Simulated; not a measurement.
Working through energies of removing a hydrogen of C₂H₅ClOSi, SMILES OC([SiH3])=CCl

With the program through its Python package.

Contents of `c2h5closi.xyz`:
```text
10

O    -1.62320   -0.13610    0.53840
C    -0.37020    0.13190    0.10550
Si    0.66150   -1.36520   -0.20150
C     0.17820    1.38720   -0.08150
Cl   -0.84030    2.77870    0.16480
H    -2.10260    0.79420    0.63730
H     2.07260   -0.92770   -0.62460
H     0.14820   -2.20240   -1.26090
H     0.84850   -2.13700    1.10520
H     1.11040    1.62510   -0.37980
```

Run as a notebook:

In [1]:
```python
import dft as az


def total_energy(molecule, charge=0, unpaired=0):
    calc = (
        molecule.calculation()
        .basis(gaussian="6-31G*")
        .functional("b3lyp")
    )
    if charge:
        calc = calc.charge(charge)
    if unpaired:
        calc = calc.spin("collinear", total=unpaired)
    report = calc.run(threads=1).report
    if report["published_state_doubts"]:
        print("  doubts:", report["published_state_doubts"])
    return report["free_energy_ev"]
```

In [2]:
```python
def without(molecule, index):
    rest = az.Crystal.molecule()
    for i, site in enumerate(molecule.cartesian_sites):
        if i != index:
            rest = rest.atom(site.symbol, site.position_ang)
    return rest
```

In [3]:
```python
system = az.Crystal.molecule_from_extxyz("c2h5closi.xyz")
```

In [4]:
```python
whole = total_energy(system, 0)
hydrogen = total_energy(az.Crystal.molecule().atom("H", (0, 0, 0)), 0, 1)
print(f"E(molecule) = {whole:.5f} eV, E(H) = {hydrogen:.5f} eV")
for index in [5, 8, 9]:
    radical = total_energy(without(system, index), 0, 1)
    print(f"H{index}: homolysis {96.485332 * (radical + hydrogen - whole):.1f} kJ/mol")
    anion = total_energy(without(system, index), -1)
    print(f"H{index}: loss of a proton {96.485332 * (anion - whole):.1f} kJ/mol")
```
```text
E(molecule) = -24601.42413 eV, E(H) = -13.61312 eV
H5: homolysis 376.4 kJ/mol
H5: loss of a proton 1494.7 kJ/mol
H8: homolysis 388.2 kJ/mol
H8: loss of a proton 1615.6 kJ/mol
H9: homolysis 495.5 kJ/mol
H9: loss of a proton 1662.4 kJ/mol
```

What to keep in mind:
- Total energies depend on the basis set; only differences at equal settings carry meaning.
- The geometry is a force-field or estimated start, not a minimum of this method, and the basis set is short of its limit. All parts are taken at fixed geometry, without zero-point energy.
- b3lyp holds the VWN-RPA fit, as in Gaussian; the form of ORCA and Turbomole is b3lyp5.
- Anions want diffuse functions, which this basis lacks.
- Hardware and time: 34 s on 1 thread of Arm Neoverse V2 (shared host), peak memory 0.31 GiB.
